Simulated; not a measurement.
# P2O3: a trial structure relaxed, part 3 of 4

Aim: relax P2O3 from this start, Th3Ga2 type (P4/mbm, No. 127), and see where it ends.

DFT PBE, scalar-relativistic, plane waves, PAW. The steps go on from the part before.

## Step 4: Coarse relaxation (candidate A)

The input, input.yaml:

```yaml
crystal:
  lattice:
    - [6.2274600384, 0.0, 0.0]
    - [0.0, 6.2274600384, 0.0]
    - [0.0, 0.0, 2.7773768786]
  atoms:
    - { symbol: P, position: [0.2647722512, 0.7647722512, 0.0] }
    - { symbol: P, position: [0.2352277488, 0.2647722512, 0.0] }
    - { symbol: P, position: [0.7352277488, 0.2352277488, 0.0] }
    - { symbol: P, position: [0.7647722512, 0.7352277488, 0.0] }
    - { symbol: O, position: [0.0, 0.0, 0.0] }
    - { symbol: O, position: [0.5, 0.5, 0.0] }
    - { symbol: O, position: [0.1544888021, 0.6544888021, 0.5] }
    - { symbol: O, position: [0.3455111979, 0.1544888021, 0.5] }
    - { symbol: O, position: [0.8455111979, 0.3455111979, 0.5] }
    - { symbol: O, position: [0.6544888021, 0.8455111979, 0.5] }
basis:
  ecutwfc: 420
kpoints:
  mp_grid: { grid: [4, 4, 6] }
hamiltonian:
  xc: pbe
scf:
  occupations: { method: gaussian, width: 0.1 }
  lower_state_search: "off"
output:
  forces: true
  stress: true
  eigenvalues: true
relax:
  adjacent_minimum: "off"
  f_tol: 0.04
  max_steps: 70
  cell: { stress_tol: 0.4 }
```

Launch:

```
$ dft run input.yaml --threads 1 --pin off --max-ram 2560MiB --backend cpu --events-out ev --progress --plain --runs-dir out
```

Standard output:

```text
Warning: RAYON_NUM_THREADS=1 ignored (pool sized by the plan → 1); use --threads N
Engine: dft, x86_64-unknown-linux-gnu
Pseudopotentials: kind: paw
Pseudopotential: P, paw, valence charge 5, recommended cutoff 420 eV (normal), P.paw
Pseudopotential: O, paw, valence charge 6, recommended cutoff 420 eV (normal), O.paw
Functional definition: PBE
  parameter kappa = 0.804
  parameter beta = 0.06672455060314922
  exchange = pbe_x(kappa = kappa, mu = beta*pi^2/3)
  correlation = pbe_c(beta = beta)
Crystal: 10 atoms, lattice volume = 107.710 Å³
Basis set: ecut = 420 eV, 2109 PW (Γ), exchange–correlation on 90×90×40 points (8 copies of the dense FFT grid, shifted against one another)
Bands: 38, of which v1, the nominal top of the filled ones, is band 28 counted from 1 (27 counted from 0)
Symmetry: 16 space group operations
Space group: P4/mbm (ITA 127), of the structure as read, at distance tolerance 4.8e-5 Å
k-points: 24 of 96
Non-local potential: P, projectors of the file, l = 0: 2, l = 1: 2, l = 2: 2
Non-local potential: O, projectors of the file, l = 0: 2, l = 1: 2, l = 2: 1
PAW form: soft (Blöchl's): semilocal exchange-correlation on the pseudo side does not see the compensation charge
PAW one-centre angular grid: P, 110 points (default); XC on 64 Gauss nodes
PAW one-centre angular grid: O, 110 points (default); XC on 64 Gauss nodes
Initial density: superposition of atomic densities (neutral atoms: chi_scale 0, normalization atom), corrected by the library's trained network
Initial wavefunctions: pseudopotential atomic-orbital guess
Functional: x = pbe(κ = 0.804, μ = 0.2195149727645171), c = pbe(β = 0.06672455060314922)
SCF iter   1: F=—  HF=-6420.099326 eV  |F-HF|=—  |Δ(HF+E_count)|=         —  Δρ=8.66e-3  dr2=8.28e-2  ethr=1.77e-3  ⟨swp⟩=8.8  Hψ=4864  notcnv=0  defer=1
preconditioner: auto → Resta (q_TF=auto, 2.447 Å⁻¹)  ε∞=5.3  [insulator: Δε(μ)=0.832 eV  Ē_g=12.974 eV  σ=0.100 eV  W_gap=1.00  n_scr=22 (ndim 8)  ℏωp=26.8 eV  f_vac=0.000  D(μ)=0.00/eV (n_scr^D=0)  ε∞_Penn≈5.3]
SCF iter   2: F=—  HF=-6420.080153 eV  |F-HF|=—  |Δ(HF+E_count)|=   1.92e-2  Δρ=4.47e-3  dr2=2.16e-2  ethr=1.48e-4  ⟨swp⟩=1.9  Hψ=1244  notcnv=0  defer=2
SCF iter   3: F=—  HF=-6420.073771 eV  |F-HF|=—  |Δ(HF+E_count)|=   6.38e-3  Δρ=6.97e-4  dr2=7.09e-4  ethr=3.85e-5  ⟨swp⟩=2.3  Hψ=1404  notcnv=0  defer=2
SCF iter   4: F=—  HF=-6420.073692 eV  |F-HF|=—  |Δ(HF+E_count)|=   7.86e-5  Δρ=2.21e-4  dr2=5.54e-5  ethr=1.27e-6  ⟨swp⟩=2.8  Hψ=1530  notcnv=0  defer=2
SCF iter   5: F=—  HF=-6420.073540 eV  |F-HF|=—  |Δ(HF+E_count)|=   1.52e-4  Δρ=4.54e-5  dr2=1.58e-6  ethr=9.89e-8  ⟨swp⟩=2.4  Hψ=1418  notcnv=0  defer=2
SCF iter   6: F=—  HF=-6420.073540 eV  |F-HF|=—  |Δ(HF+E_count)|=   1.62e-7  Δρ=1.31e-5  dr2=1.57e-7  ethr=2.82e-9  ⟨swp⟩=2.0  Hψ=1414  notcnv=0  defer=2
SCF iter   7: F=-6420.073540 eV  HF=-6420.073540 eV  |F-HF|=8.33e-10  |Δ(HF+E_count)|=   3.91e-8  Δρ=2.58e-6  dr2=7.40e-9  ethr=1.79e-10  ⟨swp⟩=11.4  Hψ=4469  notcnv=0
SCF 1 converged in 7 iterations: F = -6420.073540 eV  dr2 = 7.40e-9
relax step   1: F+E_penalty+E_count = -6420.07354024 eV  Δ(F+E_penalty+E_count) = +0.000e0 eV  max|allowed force component| = 3.816e-2 eV/Å  Δτ_max = 0.0000 Å  P = -0.107 GPa  Ω = 107.710 Å³  (7 SCF iters, dr2 threshold 1.00e-7 eV, accepted)
Crystal: 10 atoms, lattice volume = 107.608 Å³
Initial density: handed on by an earlier stage of this run
Initial wavefunctions: those handed on with the density
iter 1 solved again at ethr=5.80e-8 eV; its pass at ethr=3.10e-3 eV (dr2=3.25e-5 eV) is discarded
SCF iter   1: F=—  HF=-6420.075216 eV  |F-HF|=—  |Δ(HF+E_count)|=         —  Δρ=3.15e-4  dr2=4.00e-5  ethr=5.80e-8  ⟨swp⟩=3.2  Hψ=4681  notcnv=0
preconditioner: auto → Resta (q_TF=auto, 2.447 Å⁻¹)  ε∞=5.3  [insulator: Δε(μ)=0.703 eV  Ē_g=12.974 eV  σ=0.100 eV  W_gap=1.00  n_scr=22 (ndim 8)  ℏωp=26.8 eV  f_vac=0.000  D(μ)=0.00/eV (n_scr^D=0)  ε∞_Penn≈5.3]
SCF iter   2: F=—  HF=-6420.075058 eV  |F-HF|=—  |Δ(HF+E_count)|=   1.57e-4  Δρ=1.70e-4  dr2=1.33e-5  ethr=5.80e-8  ⟨swp⟩=1.6  Hψ=939  notcnv=0
iter 3 did not close the SCF: its close was put off for the readings that it lacked (scf_convergence_deferred on its scf_iter line)
SCF iter   3: F=-6420.075058 eV  HF=-6420.075058 eV  |F-HF|=6.73e-8  |Δ(HF+E_count)|=   3.70e-7  Δρ=1.58e-5  dr2=2.46e-7  ethr=2.37e-8  ⟨swp⟩=2.7  Hψ=1599  notcnv=0
iter 4 did not close the SCF: its close was put off for the readings that it lacked (scf_convergence_deferred on its scf_iter line)
SCF iter   4: F=-6420.075058 eV  HF=-6420.075058 eV  |F-HF|=9.28e-9  |Δ(HF+E_count)|=   9.87e-8  Δρ=4.37e-6  dr2=2.78e-8  ethr=4.39e-10  ⟨swp⟩=2.1  Hψ=1372  notcnv=0
iter 5 did not close the SCF: its close was put off for the readings that it lacked (scf_convergence_deferred on its scf_iter line)
SCF iter   5: F=-6420.075058 eV  HF=-6420.075058 eV  |F-HF|=1.45e-10  |Δ(HF+E_count)|=   1.39e-8  Δρ=1.24e-6  dr2=2.13e-9  ethr=4.97e-11  ⟨swp⟩=2.0  Hψ=1457  notcnv=0
SCF iter   6: F=-6420.075058 eV  HF=-6420.075058 eV  |F-HF|=2.55e-11  |Δ(HF+E_count)|=   1.06e-9  Δρ=2.99e-7  dr2=8.58e-11  ethr=3.81e-12  ⟨swp⟩=2.6  Hψ=3086  notcnv=0
SCF 2 converged in 6 iterations: F = -6420.075058 eV  dr2 = 8.58e-11
relax step   2: F+E_penalty+E_count = -6420.07505821 eV  Δ(F+E_penalty+E_count) = -1.518e-3 eV  max|allowed force component| = 2.577e-2 eV/Å  Δτ_max = 0.0019 Å  P = -0.002 GPa  Ω = 107.608 Å³  energy of the carried Pulay correction = +3.845e-4 eV  (6 SCF iters, dr2 threshold 1.00e-6 eV, accepted)
Crystal: 10 atoms, lattice volume = 107.707 Å³
iter 1 solved again at ethr=2.40e-6 eV; its pass at ethr=3.10e-3 eV (dr2=1.35e-3 eV) is discarded
SCF iter   1: F=—  HF=-6420.075781 eV  |F-HF|=—  |Δ(HF+E_count)|=         —  Δρ=1.84e-3  dr2=1.44e-3  ethr=2.40e-6  ⟨swp⟩=2.9  Hψ=4751  notcnv=0
preconditioner: auto → Resta (q_TF=auto, 2.447 Å⁻¹)  ε∞=5.3  [insulator: Δε(μ)=0.652 eV  Ē_g=12.961 eV  σ=0.100 eV  W_gap=1.00  n_scr=22 (ndim 8)  ℏωp=26.8 eV  f_vac=0.000  D(μ)=0.00/eV (n_scr^D=0)  ε∞_Penn≈5.3]
SCF iter   2: F=—  HF=-6420.075624 eV  |F-HF|=—  |Δ(HF+E_count)|=   1.57e-4  Δρ=9.55e-4  dr2=4.07e-4  ethr=2.40e-6  ⟨swp⟩=1.7  Hψ=1062  notcnv=0
SCF iter   3: F=—  HF=-6420.075441 eV  |F-HF|=—  |Δ(HF+E_count)|=   1.83e-4  Δρ=1.40e-4  dr2=1.98e-5  ethr=7.26e-7  ⟨swp⟩=1.5  Hψ=1012  notcnv=0
SCF iter   4: F=—  HF=-6420.075441 eV  |F-HF|=—  |Δ(HF+E_count)|=   2.03e-7  Δρ=3.87e-5  dr2=2.04e-6  ethr=3.53e-8  ⟨swp⟩=2.7  Hψ=1559  notcnv=0
iter 5 did not close the SCF: its close was put off for the readings that it lacked (scf_convergence_deferred on its scf_iter line)
SCF iter   5: F=-6420.075442 eV  HF=-6420.075442 eV  |F-HF|=1.98e-8  |Δ(HF+E_count)|=   7.53e-7  Δρ=7.51e-6  dr2=6.62e-8  ethr=3.64e-9  ⟨swp⟩=2.0  Hψ=1424  notcnv=0
SCF iter   6: F=-6420.075442 eV  HF=-6420.075442 eV  |F-HF|=1.89e-9  |Δ(HF+E_count)|=   4.20e-8  Δρ=1.85e-6  dr2=2.83e-9  ethr=1.18e-10  ⟨swp⟩=4.7  Hψ=3892  notcnv=0
SCF 3 converged in 6 iterations: F = -6420.075442 eV  dr2 = 2.83e-9
relax step   3: F+E_penalty+E_count = -6420.07544173 eV  Δ(F+E_penalty+E_count) = -3.835e-4 eV  max|allowed force component| = 7.392e-3 eV/Å  Δτ_max = 0.0102 Å  P = -0.094 GPa  Ω = 107.707 Å³  energy of the carried Pulay correction = -1.190e-4 eV  (6 SCF iters, dr2 threshold 4.76e-7 eV, accepted)
Initial wavefunctions: pseudopotential atomic-orbital guess (no wavefunctions were taken with the density)
iter 1 solved again at ethr=4.26e-7 eV; its pass at ethr=3.10e-3 eV (dr2=2.38e-4 eV) is discarded
SCF iter   1: F=—  HF=-6420.075851 eV  |F-HF|=—  |Δ(HF+E_count)|=         —  Δρ=5.69e-5  dr2=2.62e-7  ethr=4.26e-7  ⟨swp⟩=3.9  Hψ=7257  notcnv=0
eigensolver tolerance schedule: the retry pair's looser diagonalisation over-reported the residual by 908.51 of it (diagonalisation noise at 0.14 of the residual, at the tolerance the schedule requests for it); recorded, not acted on — ethr = c·dr2/N_el stays at c = 1.0e-1
preconditioner: auto → Resta (q_TF=auto, 2.447 Å⁻¹)  ε∞=5.3  [insulator: Δε(μ)=0.655 eV  Ē_g=12.964 eV  σ=0.100 eV  W_gap=1.00  n_scr=22 (ndim 8)  ℏωp=26.8 eV  f_vac=0.000  D(μ)=0.00/eV (n_scr^D=0)  ε∞_Penn≈5.3]
SCF iter   2: F=—  HF=-6420.075712 eV  |F-HF|=—  |Δ(HF+E_count)|=   1.40e-4  Δρ=2.86e-5  dr2=6.39e-8  ethr=4.68e-10  ⟨swp⟩=3.2  Hψ=1859  notcnv=0
iter 3 did not close the SCF: its close was put off for the readings that it lacked (scf_convergence_deferred on its scf_iter line)
SCF iter   3: F=-6420.075715 eV  HF=-6420.075715 eV  |F-HF|=5.36e-9  |Δ(HF+E_count)|=   3.75e-6  Δρ=1.93e-6  dr2=1.45e-9  ethr=1.14e-10  ⟨swp⟩=2.0  Hψ=1558  notcnv=0
iter 4 did not close the SCF: its close was put off for the readings that it lacked (scf_convergence_deferred on its scf_iter line)
SCF iter   4: F=-6420.075715 eV  HF=-6420.075715 eV  |F-HF|=2.47e-10  |Δ(HF+E_count)|=   5.81e-9  Δρ=4.60e-7  dr2=1.45e-10  ethr=2.59e-12  ⟨swp⟩=2.8  Hψ=1613  notcnv=0
iter 5 did not close the SCF: its close was put off for the readings that it lacked (scf_convergence_deferred on its scf_iter line)
SCF iter   5: F=-6420.075715 eV  HF=-6420.075715 eV  |F-HF|=1.82e-12  |Δ(HF+E_count)|=  2.93e-10  Δρ=1.14e-7  dr2=2.32e-11  ethr=1.00e-12  ⟨swp⟩=1.8  Hψ=972  notcnv=0
SCF iter   6: F=-6420.075715 eV  HF=-6420.075715 eV  |F-HF|=1.82e-12  |Δ(HF+E_count)|=  5.46e-12  Δρ=4.55e-8  dr2=8.85e-13  ethr=1.00e-12  ⟨swp⟩=4.2  Hψ=2908  notcnv=0
SCF 4 converged in 6 iterations: F = -6420.075715 eV  dr2 = 8.85e-13
relax step   4: F+E_penalty+E_count = -6420.07571526 eV  Δ(F+E_penalty+E_count) = -2.735e-4 eV  max|allowed force component| = 7.534e-3 eV/Å  Δτ_max = 0.0000 Å  P = -0.092 GPa  Ω = 107.707 Å³  stress off target by 1.23e-1 GPa  SCF on the basis re-selected at this cell (its energy is not comparable with the rows above)  (6 SCF iters)
basis re-selected at this cell: Δ(F+E_penalty+E_count) = -2.735e-4 eV, ΔP = +0.002 GPa vs the last step (what re-selecting the basis moved, of the pressure what is left beyond the Pulay correction that the steps carried, after the strain that the cell walked since its last selection, with what the two solves' SCF thresholds leave and, on support functions, any second-order correction that the steps lacked; it is no measure of the basis error at this ecutwfc). This SCF's stress stands 1.23e-1 GPa from its target on what of the cell is left free (relax.cell.stress_tol is 4.00e-1 GPa) and its largest allowed force component is 7.53e-3 eV/Å (relax.f_tol is 4.00e-2 eV/Å): within both
SCF converged after 6 iterations
Free energy (F): -6420.075715 eV
Harris-Foulkes:  -6420.075715 eV  (|F-HF|=1.82e-12)
Internal energy: -6420.075715 eV  (E = F + TS)
E sigma→0 (E₀):  -6420.075715 eV
Entropy (-TS):   -0.000000 eV (-0.000 meV/atom)
Fermi energy:    8.613503 eV
--- Per-component energies (eV) ---
  E_band       = -11.569426
  E_kinetic    = 1329.343737
  E_local      = -2262.581082  (includes V_loc(G=0)·N_el)
  E_nonlocal   = 420.480817
  E_hartree    = 773.488464
  E_xc         = -684.845785
  E_vxc        = -803.597478  (∫ρ·V_xc dr)
  E_paw        = -3223.466721  (= ΣΔE_a)
  E_vpaw       = -242.206761  (= ΣTr[D̂ρ^β])
  E_aug_tail   = 0.014419  (compensation charges beyond the density's cutoff)
  E_ewald      = -2772.509563
  E_smearing   = -0.000000  (= −TS)
  E_closure    = 0.000000  (closes the sum)
  Σ components = -6420.075715   (vs F -6420.075715, Δ=0.00e0)
--- Forces (eV/Å), atoms counted from 1 ---
  atom   1  P     -0.00142341    -0.00142341     0.00000000
  atom   2  P      0.00142341    -0.00142341     0.00000000
  atom   3  P      0.00142341     0.00142341     0.00000000
  atom   4  P     -0.00142341     0.00142341     0.00000000
  atom   5  O      0.00000000     0.00000000     0.00000000
  atom   6  O     -0.00000000     0.00000000     0.00000000
  atom   7  O      0.00753412     0.00753412     0.00000000
  atom   8  O     -0.00753412     0.00753412     0.00000000
  atom   9  O     -0.00753412    -0.00753412     0.00000000
  atom  10  O      0.00753412    -0.00753412     0.00000000
  max |Σ_I F_I| component: 2.60e-18 eV/Å
--- Stress (GPa, compression-positive) ---
       -0.077008       0.000000       0.000000
        0.000000      -0.077008       0.000000
        0.000000       0.000000      -0.123011
  P = ⅓ Tr σ = -0.0923 GPa (-0.923 kbar)
--- Band table (eV; the first three rows and the last of 24) ---
  k-point 0: bands = ["-14.2609", "-13.7065", "-13.7065", "-13.5531", "-9.1943", "-8.7346", "-2.0589", "-1.4409", "-1.4409", "0.8964", "1.0147", "1.1530", "1.1530", "1.2318", "1.5297", "1.5297", "2.3691", "3.3543", "3.4967", "4.1559", "4.1559", "6.2947", "6.2947", "7.3490", "7.8690", "7.8690", "8.1241", "8.2809", "9.1208", "10.1743", "11.2383", "11.2383", "11.2892", "11.9078", "14.1625", "14.1625", "15.1182", "15.6791"]
  k-point 1: bands = ["-13.9633", "-13.4446", "-13.4446", "-13.3101", "-9.0525", "-8.7239", "-1.7871", "-1.7501", "-1.7501", "-1.0757", "-0.1778", "0.0312", "0.0312", "1.5575", "2.1867", "2.1867", "2.4828", "3.6017", "4.4218", "4.4832", "4.4832", "5.9821", "5.9821", "6.7424", "7.5909", "7.6043", "7.9073", "7.9073", "10.3977", "10.9529", "11.2992", "12.6330", "12.7935", "12.7935", "13.5982", "13.5982", "14.1997", "15.0998"]
  k-point 2: bands = ["-13.2276", "-12.8259", "-12.8259", "-12.7452", "-8.8442", "-8.7484", "-3.5861", "-3.5861", "-3.2078", "-2.8704", "-0.2245", "0.7232", "0.7232", "2.0083", "2.5979", "2.9231", "2.9231", "4.1752", "4.5199", "4.5199", "4.8906", "4.9156", "4.9156", "5.5896", "6.5326", "6.9661", "8.0348", "8.0348", "9.8824", "10.7713", "12.1090", "12.5517", "12.5517", "13.5128", "14.0273", "14.3051", "14.3051", "14.9158"]
  k-point 23: bands = ["-12.5673", "-12.5673", "-12.4526", "-12.4526", "-8.8148", "-8.8148", "-4.7304", "-4.7304", "-3.7897", "-3.7897", "1.4889", "1.4889", "2.0360", "2.0360", "3.3643", "3.3643", "3.5469", "3.5469", "3.7052", "3.7052", "3.9332", "3.9332", "5.0000", "5.0000", "6.5490", "6.5490", "7.7186", "7.7186", "9.8169", "9.8169", "11.6960", "11.6960", "12.5549", "12.5549", "13.8396", "13.8396", "15.4836", "15.4836"]
--- Relaxed structure (3 steps of the walk, 3 accepted, 1 SCFs on fresh bases) ---
  F+E_penalty+E_count = -6420.07571526 eV   max|allowed force component| = 7.534e-3 eV/Å   (the final SCF, on the basis selected at the relaxed cell)
  cell:  # Å, volume = 107.7072 Å³
    - [6.2422764341813375, 2.8358617351120623e-34, 0.0]
    - [-1.5754787417289234e-35, 6.2422764341813375, 0.0]
    - [0.0, 0.0, 2.7641304903120103]
  atoms:
    - { symbol: P, position: [0.26412174894837825, 0.7641217489483781, 0.0] }
    - { symbol: P, position: [0.23587825105162172, 0.26412174894837825, 0.0] }
    - { symbol: P, position: [0.7358782510516219, 0.23587825105162172, 0.0] }
    - { symbol: P, position: [0.7641217489483781, 0.7358782510516219, 0.0] }
    - { symbol: O, position: [-3.482004431341244e-21, -3.1338039882072284e-20, 0.0] }
    - { symbol: O, position: [0.5, 0.5, 0.0] }
    - { symbol: O, position: [0.1531177712249948, 0.6531177712249949, 0.49999999999999994] }
    - { symbol: O, position: [0.34688222877500513, 0.1531177712249948, 0.49999999999999994] }
    - { symbol: O, position: [0.846882228775005, 0.34688222877500513, 0.49999999999999994] }
    - { symbol: O, position: [0.6531177712249949, 0.846882228775005, 0.49999999999999994] }
```

Wall time 21 s (1 thread of Intel Xeon at 2.60GHz (Ice Lake), shared host); peak memory 0.46 GiB.

The steps of the relaxation:

```csv
step,E - E(step 1) (eV/cell),largest force component (eV/Å),pressure (GPa),volume (Å³)
1,0.0000,0.0382,-0.11,107.71
2,-0.0015,0.0258,0.00,107.61
3,-0.0019,0.0074,-0.09,107.71
4,-0.0022,0.0075,-0.09,107.71
```

Step 1 is the start. Step 4 repeats the geometry before it on a plane-wave basis chosen anew for that cell, so its energy need not be comparable with the rows above.

|  | before | after | change |
| --- | --- | --- | --- |
| a (Å) | 6.227 | 6.242 | +0.2 % |
| b (Å) | 6.227 | 6.242 | +0.2 % |
| c (Å) | 2.777 | 2.764 | -0.5 % |
| volume (Å³/atom) | 10.77 | 10.77 | 0.0 % |
| shortest distance (Å) | 1.695 | 1.694 | 0.0 % |
| space group (0.01 Å) | P4/mbm | P4/mbm | same |

Forces and stress were held to the start's 16 operations: a distortion of lower symmetry was not tested.

[end of part 3 of 4]
